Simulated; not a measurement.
# Ti3B: a trial structure relaxed, part 3 of 3

Aim: relax Ti3B from this start, AlF3 type (R-3c, No. 167), and see where it ends.

DFT PBE, scalar-relativistic, plane waves, PAW. Earlier steps stand in the parts before.

### 4 Full relaxation

The input, input.yaml:

```yaml
crystal:
  lattice:
    - [2.6531659716, 1.5318060879, 5.0533210614]
    - [-2.6531659716, 1.5318060879, 5.0533210614]
    - [0.0, -3.0636121758, 5.0533210614]
  atoms:
    - { symbol: Ti, position: [0.5779673058, 0.9220326942, 0.25] }
    - { symbol: Ti, position: [0.25, 0.5779673058, 0.9220326942] }
    - { symbol: Ti, position: [0.9220326942, 0.25, 0.5779673058] }
    - { symbol: Ti, position: [0.4220326942, 0.0779673058, 0.75] }
    - { symbol: Ti, position: [0.75, 0.4220326942, 0.0779673058] }
    - { symbol: Ti, position: [0.0779673058, 0.75, 0.4220326942] }
    - { symbol: B, position: [0.0, 0.0, 0.0] }
    - { symbol: B, position: [0.5, 0.5, 0.5] }
basis:
  ecutwfc: 420
kpoints:
  mp_grid: { grid: [12, 12, 12] }
hamiltonian:
  xc: pbe
scf:
  occupations: { method: gaussian, width: 0.1 }
output:
  forces: true
  stress: true
  eigenvalues: true
relax:
  adjacent_minimum: "off"
  f_tol: 0.01
  max_steps: 80
  cell: { stress_tol: 0.05 }
```

On the command line:

```console
$ dft run input.yaml --threads 1 --pin off --max-ram 2560MiB --backend cpu --events-out ev --progress --plain --runs-dir out
```

The program printed:

```text
Warning: RAYON_NUM_THREADS=1 ignored (pool sized by the plan → 1); use --threads N
Engine: dft, x86_64-unknown-linux-gnu
Pseudopotentials: kind: paw
Pseudopotential: Ti, paw, valence charge 12, recommended cutoff 420 eV (normal), Ti.paw
Pseudopotential: B, paw, valence charge 3, recommended cutoff 420 eV (normal), B.paw
Functional definition: PBE
  parameter kappa = 0.804
  parameter beta = 0.06672455060314922
  exchange = pbe_x(kappa = kappa, mu = beta*pi^2/3)
  correlation = pbe_c(beta = beta)
Crystal: 8 atoms, lattice volume = 123.224 Å³
Basis set: ecut = 420 eV, 2399 PW (Γ), exchange–correlation on 80×80×80 points (8 copies of the dense FFT grid, shifted against one another)
Bands: 47, of which v1, the nominal top of the filled ones, is band 39 counted from 1 (38 counted from 0)
Symmetry: 12 space group operations
Space group: R-3c (ITA 167), of the structure as read, at distance tolerance 5.0e-5 Å
k-points: 189 of 1728
Non-local potential: Ti, projectors of the file, l = 0: 3, l = 1: 2, l = 2: 3, l = 3: 1
Non-local potential: B, projectors of the file, l = 0: 2, l = 1: 2, l = 2: 1
PAW form: soft (Blöchl's): semilocal exchange-correlation on the pseudo side does not see the compensation charge
PAW one-centre angular grid: Ti, 590 points (default); XC on 64 Gauss nodes
PAW one-centre angular grid: B, 110 points (default); XC on 64 Gauss nodes
Initial density: superposition of atomic densities (neutral atoms: chi_scale 0, normalization atom), corrected by the library's trained network
Initial wavefunctions: pseudopotential atomic-orbital guess
Functional: x = pbe(κ = 0.804, μ = 0.2195149727645171), c = pbe(β = 0.06672455060314922)
SCF iter   1: F=—  HF=-15311.033228 eV  |F-HF|=—  |Δ(HF+E_count)|=         —  Δρ=5.12e-3  dr2=1.73e-2  ethr=1.77e-3  ⟨swp⟩=6.5  Hψ=36552  notcnv=0
preconditioner: auto → Kerker (q_TF=auto, 2.528 Å⁻¹)  [metal: Δε(μ)=0.002 eV  Ē_g=3.086 eV  σ=0.100 eV  W_gap=0.01  n_scr=34 (ndim 8)  ℏωp=18.3 eV  f_vac=0.000  D(μ)=9.84/eV (n_scr^D=120)]
SCF iter   2: F=—  HF=-15311.032261 eV  |F-HF|=—  |Δ(HF+E_count)|=   9.67e-4  Δρ=2.88e-3  dr2=6.12e-3  ethr=2.22e-5  ⟨swp⟩=1.9  Hψ=11113  notcnv=0  defer=8
SCF iter   3: F=—  HF=-15311.032447 eV  |F-HF|=—  |Δ(HF+E_count)|=   1.85e-4  Δρ=5.65e-4  dr2=4.08e-4  ethr=7.85e-6  ⟨swp⟩=2.0  Hψ=10747  notcnv=0  defer=8
SCF iter   4: F=—  HF=-15311.032416 eV  |F-HF|=—  |Δ(HF+E_count)|=   3.05e-5  Δρ=1.85e-4  dr2=4.97e-5  ethr=5.23e-7  ⟨swp⟩=2.0  Hψ=11355  notcnv=0  defer=8
SCF iter   5: F=—  HF=-15311.032407 eV  |F-HF|=—  |Δ(HF+E_count)|=   9.47e-6  Δρ=6.94e-5  dr2=5.76e-6  ethr=6.37e-8  ⟨swp⟩=2.1  Hψ=11931  notcnv=0  defer=8
SCF iter   6: F=—  HF=-15311.032406 eV  |F-HF|=—  |Δ(HF+E_count)|=   9.02e-7  Δρ=1.43e-5  dr2=2.04e-7  ethr=7.39e-9  ⟨swp⟩=2.0  Hψ=11449  notcnv=0  defer=8
SCF iter   7: F=-15311.032406 eV  HF=-15311.032406 eV  |F-HF|=2.69e-10  |Δ(HF+E_count)|=   5.74e-9  Δρ=2.65e-6  dr2=5.95e-9  ethr=1.28e-10  ⟨swp⟩=9.7  Hψ=33267  notcnv=0
SCF 1 converged in 7 iterations: F = -15311.032406 eV  dr2 = 5.95e-9
relax step   1: F+E_penalty+E_count = -15311.03240594 eV  Δ(F+E_penalty+E_count) = +0.000e0 eV  max|allowed force component| = 8.301e-4 eV/Å  Δτ_max = 0.0000 Å  P = +0.018 GPa  Ω = 123.224 Å³  (7 SCF iters, dr2 threshold 1.00e-7 eV, accepted)
Crystal: 8 atoms, lattice volume = 123.267 Å³
Initial density: handed on by an earlier stage of this run
Initial wavefunctions: those handed on with the density
iter 1 solved again at ethr=3.03e-9 eV; its pass at ethr=3.10e-3 eV (dr2=2.36e-6 eV) is discarded
SCF iter   1: F=—  HF=-15311.032390 eV  |F-HF|=—  |Δ(HF+E_count)|=         —  Δρ=6.09e-5  dr2=3.11e-6  ethr=3.03e-9  ⟨swp⟩=3.1  Hψ=46938  notcnv=0
preconditioner: auto → Kerker (q_TF=auto, 2.528 Å⁻¹)  [metal: Δε(μ)=0.002 eV  Ē_g=3.082 eV  σ=0.100 eV  W_gap=0.01  n_scr=34 (ndim 8)  ℏωp=18.3 eV  f_vac=0.000  D(μ)=9.93/eV (n_scr^D=120)]
SCF iter   2: F=—  HF=-15311.032392 eV  |F-HF|=—  |Δ(HF+E_count)|=   1.80e-6  Δρ=3.38e-5  dr2=9.82e-7  ethr=3.03e-9  ⟨swp⟩=2.0  Hψ=11068  notcnv=0
SCF iter   3: F=—  HF=-15311.032392 eV  |F-HF|=—  |Δ(HF+E_count)|=   1.39e-7  Δρ=7.49e-6  dr2=7.01e-8  ethr=1.26e-9  ⟨swp⟩=2.0  Hψ=11184  notcnv=0
iter 4 did not close the SCF: its close was put off for the readings that it lacked (scf_convergence_deferred on its scf_iter line)
SCF iter   4: F=-15311.032392 eV  HF=-15311.032392 eV  |F-HF|=6.57e-10  |Δ(HF+E_count)|=   1.58e-8  Δρ=2.02e-6  dr2=4.42e-9  ethr=8.99e-11  ⟨swp⟩=2.0  Hψ=11763  notcnv=0
iter 5 did not close the SCF: its close was put off for the readings that it lacked (scf_convergence_deferred on its scf_iter line)
SCF iter   5: F=-15311.032392 eV  HF=-15311.032392 eV  |F-HF|=8.19e-11  |Δ(HF+E_count)|=  1.16e-10  Δρ=6.06e-7  dr2=2.85e-10  ethr=5.67e-12  ⟨swp⟩=2.1  Hψ=12449  notcnv=0
SCF iter   6: F=-15311.032392 eV  HF=-15311.032392 eV  |F-HF|=3.64e-12  |Δ(HF+E_count)|=  1.46e-11  Δρ=9.91e-8  dr2=7.49e-12  ethr=1.00e-12  ⟨swp⟩=1.8  Hψ=25310  notcnv=0
SCF 2 converged in 6 iterations: F = -15311.032392 eV  dr2 = 7.49e-12
relax step   2: F+E_penalty+E_count = -15311.03239208 eV  Δ(F+E_penalty+E_count) = +1.386e-5 eV  max|allowed force component| = 2.474e-3 eV/Å  Δτ_max = 0.0004 Å  P = -0.016 GPa  Ω = 123.267 Å³  energy of the carried Pulay correction = -1.280e-5 eV  (6 SCF iters, dr2 threshold 6.87e-9 eV, rejected (line search))
Crystal: 8 atoms, lattice volume = 123.243 Å³
iter 1 solved again at ethr=9.15e-10 eV; its pass at ethr=3.10e-3 eV (dr2=7.14e-7 eV) is discarded
SCF iter   1: F=—  HF=-15311.032404 eV  |F-HF|=—  |Δ(HF+E_count)|=         —  Δρ=3.34e-5  dr2=8.75e-7  ethr=9.15e-10  ⟨swp⟩=3.1  Hψ=46146  notcnv=0
SCF iter   2: F=—  HF=-15311.032407 eV  |F-HF|=—  |Δ(HF+E_count)|=   2.02e-6  Δρ=1.87e-5  dr2=3.15e-7  ethr=9.15e-10  ⟨swp⟩=2.0  Hψ=11621  notcnv=0
SCF iter   3: F=—  HF=-15311.032406 eV  |F-HF|=—  |Δ(HF+E_count)|=   4.91e-8  Δρ=3.41e-6  dr2=1.49e-8  ethr=4.04e-10  ⟨swp⟩=2.0  Hψ=11627  notcnv=0
SCF iter   4: F=—  HF=-15311.032406 eV  |F-HF|=—  |Δ(HF+E_count)|=   3.61e-9  Δρ=1.08e-6  dr2=1.13e-9  ethr=1.91e-11  ⟨swp⟩=2.0  Hψ=11805  notcnv=0
iter 5 did not close the SCF: its close was put off for the readings that it lacked (scf_convergence_deferred on its scf_iter line)
SCF iter   5: F=-15311.032406 eV  HF=-15311.032406 eV  |F-HF|=2.18e-11  |Δ(HF+E_count)|=  3.64e-12  Δρ=2.97e-7  dr2=6.93e-11  ethr=1.44e-12  ⟨swp⟩=2.4  Hψ=13541  notcnv=0
SCF iter   6: F=-15311.032406 eV  HF=-15311.032406 eV  |F-HF|=5.46e-12  |Δ(HF+E_count)|=  9.09e-12  Δρ=5.75e-8  dr2=2.52e-12  ethr=1.00e-12  ⟨swp⟩=3.1  Hψ=28494  notcnv=0
SCF 3 converged in 6 iterations: F = -15311.032406 eV  dr2 = 2.52e-12
relax step   3: F+E_penalty+E_count = -15311.03240646 eV  Δ(F+E_penalty+E_count) = -5.235e-7 eV  max|allowed force component| = 9.910e-5 eV/Å  Δτ_max = 0.0001 Å  P = +0.002 GPa  Ω = 123.243 Å³  energy of the carried Pulay correction = -5.588e-6 eV  (6 SCF iters, accepted)
Initial wavefunctions: pseudopotential atomic-orbital guess (no wavefunctions were taken with the density)
iter 1 solved again at ethr=6.55e-7 eV; its pass at ethr=3.10e-3 eV (dr2=5.11e-4 eV) is discarded
SCF iter   1: F=—  HF=-15311.032410 eV  |F-HF|=—  |Δ(HF+E_count)|=         —  Δρ=5.78e-7  dr2=1.93e-10  ethr=6.55e-7  ⟨swp⟩=3.2  Hψ=54730  notcnv=0
eigensolver tolerance schedule: the retry pair's looser diagonalisation over-reported the residual by 2647134.62 of it (diagonalisation noise at an unbounded share of the residual, at the tolerance the schedule requests for it); recorded, not acted on — ethr = c·dr2/N_el stays at c = 1.0e-1
SCF iter   2: F=—  HF=-15311.032412 eV  |F-HF|=—  |Δ(HF+E_count)|=   1.40e-6  Δρ=3.32e-7  dr2=4.64e-11  ethr=1.00e-12  ⟨swp⟩=4.0  Hψ=23561  notcnv=0
iter 3 did not close the SCF: its close was put off for the readings that it lacked (scf_convergence_deferred on its scf_iter line)
SCF iter   3: F=-15311.032412 eV  HF=-15311.032412 eV  |F-HF|=7.28e-12  |Δ(HF+E_count)|=  1.64e-11  Δρ=2.31e-7  dr2=2.04e-11  ethr=1.00e-12  ⟨swp⟩=1.0  Hψ=8883  notcnv=0
iter 4 did not close the SCF: its close was put off for the readings that it lacked (scf_convergence_deferred on its scf_iter line)
SCF iter   4: F=-15311.032412 eV  HF=-15311.032412 eV  |F-HF|=0.00e0  |Δ(HF+E_count)|=  1.82e-11  Δρ=2.22e-8  dr2=2.79e-13  ethr=1.00e-12  ⟨swp⟩=1.0  Hψ=8883  notcnv=0
iter 5 did not close the SCF: its close was put off for the readings that it lacked (scf_convergence_deferred on its scf_iter line)
SCF iter   5: F=-15311.032412 eV  HF=-15311.032412 eV  |F-HF|=3.64e-12  |Δ(HF+E_count)|=  3.64e-12  Δρ=5.35e-9  dr2=3.13e-14  ethr=1.00e-12  ⟨swp⟩=1.0  Hψ=8883  notcnv=0
iter 6 did not close the SCF: its close was put off for the readings that it lacked (scf_convergence_deferred on its scf_iter line)
SCF iter   6: F=-15311.032412 eV  HF=-15311.032412 eV  |F-HF|=0.00e0  |Δ(HF+E_count)|=  3.64e-12  Δρ=2.32e-9  dr2=6.91e-15  ethr=1.00e-12  ⟨swp⟩=1.0  Hψ=8883  notcnv=0
SCF iter   7: F=-15311.032412 eV  HF=-15311.032412 eV  |F-HF|=3.64e-12  |Δ(HF+E_count)|=  1.82e-12  Δρ=8.99e-10  dr2=9.95e-16  ethr=1.00e-12  ⟨swp⟩=2.0  Hψ=19887  notcnv=0
SCF 4 converged in 7 iterations: F = -15311.032412 eV  dr2 = 9.95e-16
relax step   4: F+E_penalty+E_count = -15311.03241168 eV  Δ(F+E_penalty+E_count) = -5.223e-6 eV  max|allowed force component| = 9.893e-5 eV/Å  Δτ_max = 0.0000 Å  P = +0.002 GPa  Ω = 123.243 Å³  stress off target by 3.24e-3 GPa  SCF on the basis re-selected at this cell (its energy is not comparable with the rows above)  (7 SCF iters)
basis re-selected at this cell: Δ(F+E_penalty+E_count) = -5.223e-6 eV, ΔP = +0.000 GPa vs the last step (what re-selecting the basis moved, of the pressure what is left beyond the Pulay correction that the steps carried, after the strain that the cell walked since its last selection, with what the two solves' SCF thresholds leave and, on support functions, any second-order correction that the steps lacked; it is no measure of the basis error at this ecutwfc). This SCF's stress stands 3.24e-3 GPa from its target on what of the cell is left free (relax.cell.stress_tol is 5.00e-2 GPa) and its largest allowed force component is 9.89e-5 eV/Å (relax.f_tol is 1.00e-2 eV/Å): within both
SCF converged after 7 iterations
Free energy (F): -15311.032412 eV
Harris-Foulkes:  -15311.032412 eV  (|F-HF|=3.64e-12)
Internal energy: -15310.982783 eV  (E = F + TS)
E sigma→0 (E₀):  -15311.007598 eV
Entropy (-TS):   -0.049628 eV (-6.204 meV/atom)
Fermi energy:    11.794592 eV
--- Per-component energies (eV) ---
  E_band       = -1002.712493
  E_kinetic    = 1724.180322
  E_local      = -5223.357415  (includes V_loc(G=0)·N_el)
  E_nonlocal   = 68.525365
  E_hartree    = 2130.214674
  E_xc         = -648.420404
  E_vxc        = -806.992110  (∫ρ·V_xc dr)
  E_paw        = -6439.807357  (= ΣΔE_a)
  E_vpaw       = -1025.498747  (= ΣTr[D̂ρ^β])
  E_aug_tail   = 0.000744  (compensation charges beyond the density's cutoff)
  E_ewald      = -6922.318712
  E_smearing   = -0.049628  (= −TS)
  E_closure    = -0.000000  (closes the sum)
  Σ components = -15311.032412   (vs F -15311.032412, Δ=0.00e0)
--- Forces (eV/Å), atoms counted from 1 ---
  atom   1  Ti    -0.00009893    -0.00000000    -0.00000000
  atom   2  Ti     0.00004946    -0.00008567    -0.00000000
  atom   3  Ti     0.00004946     0.00008567     0.00000000
  atom   4  Ti     0.00009893     0.00000000     0.00000000
  atom   5  Ti    -0.00004946     0.00008567     0.00000000
  atom   6  Ti    -0.00004946    -0.00008567    -0.00000000
  atom   7  B      0.00000000     0.00000000    -0.00000000
  atom   8  B     -0.00000000    -0.00000000     0.00000000
  max |Σ_I F_I| component: 1.04e-17 eV/Å
--- Stress (GPa, compression-positive) ---
        0.000945      -0.000000       0.000000
       -0.000000       0.000945       0.000000
        0.000000       0.000000       0.003237
  P = ⅓ Tr σ = 0.0017 GPa (0.017 kbar)
--- Band table (eV; the first three rows and the last of 189) ---
  k-point 0: bands = ["-44.7877", "-44.7271", "-44.7079", "-44.7079", "-44.7072", "-44.7072", "-21.2313", "-21.1699", "-21.1699", "-21.1511", "-21.1009", "-21.0912", "-21.0912", "-21.0294", "-21.0177", "-20.9536", "-20.9536", "-20.9293", "-20.9293", "-20.7987", "-20.7987", "-20.7770", "-20.7770", "-20.7759", "3.9075", "6.4229", "8.3598", "9.1172", "9.1172", "9.3215", "10.3422", "10.4081", "10.4081", "11.0021", "11.0928", "11.0928", "11.4757", "11.7835", "11.9684", "11.9684", "12.5848", "12.5848", "12.6541", "13.0969", "13.0969", "13.1328", "13.2296"]
  k-point 1: bands = ["-44.7863", "-44.7265", "-44.7099", "-44.7092", "-44.7067", "-44.7062", "-21.2285", "-21.1857", "-21.1731", "-21.1307", "-21.1241", "-21.0967", "-21.0640", "-21.0163", "-21.0127", "-20.9588", "-20.9531", "-20.9326", "-20.9288", "-20.8080", "-20.8012", "-20.7789", "-20.7778", "-20.7746", "3.9540", "6.3792", "8.4091", "8.9156", "9.1334", "9.5526", "10.2721", "10.3240", "10.4061", "10.9229", "11.0980", "11.1515", "11.4633", "11.7365", "11.9877", "12.0476", "12.4635", "12.6200", "12.7465", "12.9739", "13.1247", "13.2121", "13.2294"]
  k-point 2: bands = ["-44.7822", "-44.7249", "-44.7141", "-44.7109", "-44.7072", "-44.7056", "-21.2212", "-21.2015", "-21.1818", "-21.1440", "-21.1105", "-21.0926", "-21.0313", "-21.0025", "-20.9891", "-20.9700", "-20.9527", "-20.9419", "-20.9298", "-20.8325", "-20.8079", "-20.7820", "-20.7798", "-20.7755", "4.0901", "6.2550", "8.5459", "8.6872", "9.1781", "9.8462", "10.0824", "10.1021", "10.4527", "10.8495", "11.0519", "11.2001", "11.4659", "11.6099", "12.0283", "12.1951", "12.3099", "12.6950", "12.8317", "12.8464", "13.1161", "13.1932", "13.2126"]
  k-point 188: bands = ["-44.7575", "-44.7575", "-44.7075", "-44.7075", "-44.7075", "-44.7075", "-21.1516", "-21.1516", "-21.1089", "-21.1089", "-21.1089", "-21.1089", "-21.0715", "-21.0715", "-20.9510", "-20.9510", "-20.9510", "-20.9510", "-20.9326", "-20.9326", "-20.8008", "-20.8008", "-20.8008", "-20.8008", "5.0610", "5.0610", "8.7910", "8.7910", "9.6217", "9.6217", "9.6217", "9.6217", "10.9773", "10.9773", "11.3477", "11.3477", "11.5255", "11.5255", "11.5255", "11.5255", "12.2814", "12.2814", "12.6542", "12.6542", "12.6542", "12.6542", "14.2196"]
--- Relaxed structure (3 steps of the walk, 2 accepted, 1 SCFs on fresh bases) ---
  F+E_penalty+E_count = -15311.03241168 eV   max|allowed force component| = 9.893e-5 eV/Å   (the final SCF, on the basis selected at the relaxed cell)
  cell:  # Å, volume = 123.2428 Å³
    - [2.65299645719959, 1.5317082187233066, 5.054723814298803]
    - [-2.65299645719959, 1.5317082187233066, 5.054723814298803]
    - [-9.778868315104214e-35, -3.0634164374466133, 5.054723814298803]
  atoms:
    - { symbol: Ti, position: [0.5779890406690747, 0.9220109593309249, 0.24999999999999978] }
    - { symbol: Ti, position: [0.24999999999999978, 0.5779890406690747, 0.9220109593309249] }
    - { symbol: Ti, position: [0.9220109593309249, 0.24999999999999978, 0.5779890406690747] }
    - { symbol: Ti, position: [0.4220109593309249, 0.07798904066907475, 0.7499999999999999] }
    - { symbol: Ti, position: [0.7499999999999999, 0.4220109593309249, 0.07798904066907475] }
    - { symbol: Ti, position: [0.0779890406690748, 0.75, 0.4220109593309249] }
    - { symbol: B, position: [-4.1803108627944647e-22, -1.0565384064571665e-21, 1.4745694927366129e-21] }
    - { symbol: B, position: [0.49999999999999994, 0.49999999999999994, 0.49999999999999994] }
```

Run time: 6.3 min. Hardware: 1 thread of Intel Xeon Platinum 8259CL at 2.50GHz (Skylake/Cascade Lake), shared host; peak memory 1 GiB.

The steps of the relaxation:

```
step  E - E(step 1) (eV/cell)  largest force component (eV/Å)  pressure (GPa)  volume (Å³)
   1                   0.0000                          0.0008            0.02       123.22
   2                   0.0000                          0.0025           -0.02       123.27
   3                   0.0000                          0.0001            0.00       123.24
   4                   0.0000                          0.0001            0.00       123.24
```

Step 1 is the start. Step 4 repeats the geometry before it on a plane-wave basis chosen anew for that cell, so its energy need not be comparable with the rows above. Step 2 was tried and not accepted.

Lengths and angles in the start's conventional setting:

|  | before | after | change |
| --- | --- | --- | --- |
| a (Å) | 5.306 | 5.306 | 0.0 % |
| b (Å) | 5.306 | 5.306 | 0.0 % |
| c (Å) | 15.160 | 15.164 | 0.0 % |
| volume (Å³/atom) | 15.40 | 15.41 | 0.0 % |
| shortest distance (Å) | 2.185 | 2.185 | 0.0 % |
| space group (0.01 Å) | R-3c | R-3c | same |

Forces and stress were held to the start's 12 operations: a distortion of lower symmetry was not tested.

### 5 Variant: ecutrho_ratio 12

The input, input.yaml:

```yaml
crystal:
  lattice:
    - [2.6529964572, 1.5317082187, 5.0547238143]
    - [-2.6529964572, 1.5317082187, 5.0547238143]
    - [0.0, -3.0634164374, 5.0547238143]
  atoms:
    - { symbol: Ti, position: [0.5779890407, 0.9220109593, 0.25] }
    - { symbol: Ti, position: [0.25, 0.5779890407, 0.9220109593] }
    - { symbol: Ti, position: [0.9220109593, 0.25, 0.5779890407] }
    - { symbol: Ti, position: [0.4220109593, 0.0779890407, 0.75] }
    - { symbol: Ti, position: [0.75, 0.4220109593, 0.0779890407] }
    - { symbol: Ti, position: [0.0779890407, 0.75, 0.4220109593] }
    - { symbol: B, position: [0.0, 0.0, 0.0] }
    - { symbol: B, position: [0.5, 0.5, 0.5] }
basis:
  ecutwfc: 420
  ecutrho_ratio: 12
kpoints:
  mp_grid: { grid: [12, 12, 12] }
hamiltonian:
  xc: pbe
scf:
  occupations: { method: gaussian, width: 0.1 }
output:
  forces: true
  eigenvalues: true
  stress: true
```

On the command line:

```console
$ dft run input.yaml --threads 1 --pin off --max-ram 2560MiB --backend cpu --events-out ev --progress --plain --runs-dir out
```

The program printed, cut to the lines that bear on the results:

```text
Warning: RAYON_NUM_THREADS=1 ignored (pool sized by the plan → 1); use --threads N
[...]
[... 4 set-up lines as earlier in the session ...]
[...]
Crystal: 8 atoms, lattice volume = 123.243 Å³
[...]
  atom   5  Ti    -0.00005126     0.00008878    -0.00000000
  atom   6  Ti    -0.00005126    -0.00008878     0.00000000
  atom   7  B      0.00000000    -0.00000000    -0.00000000
  atom   8  B      0.00000000     0.00000000     0.00000000
[...]
--- Stress (GPa, compression-positive) ---
        0.000970       0.000000       0.000000
        0.000000       0.000970       0.000000
       -0.000000       0.000000       0.003277
  P = ⅓ Tr σ = 0.0017 GPa (0.017 kbar)
--- Band table (eV; the first three rows and the last of 189) ---
[...]
```

Run time: 83 s. Hardware: 1 thread of Intel Xeon Platinum 8259CL at 2.50GHz (Skylake/Cascade Lake), shared host; peak memory 1.2 GiB.

```tsv
run	ending	energy change	pressure (GPa)	gap (eV)	force (eV/Å)	cycles	time
step 4	converged	0	0.0	0.00	0.00	-	6.3 min
variant	converged	0.0 meV/atom	0.0	0.00	0.00	7	83 s
```

Changing the numerical grids hardly moves the energy: 0.0 meV/atom.

### 6 Results

What follows sums up all 3 parts. Changes of volume or cell count from the first structure of part 1.

Formation energies count from the elements, computed with the same settings in runs not shown here.

| quantity | value |
| --- | --- |
| cell (conventional) | a = 5.306 Å, b = 5.306 Å, c = 15.164 Å, α = 90.00°, β = 90.00°, γ = 120.00° |
| space group | R-3c (No. 167) |
| volume | 15.41 Å³/atom |
| gap on the mesh | none (metal) |
| formation energy from the elements | -0.147 eV/atom |

What this shows: The space group stayed R-3c, and from the first guess the volume went from 13.68 to 15.41 Å³/atom. With -0.15 eV/atom it lies under the elements, which doesn't yet make it stable against other compounds of them.
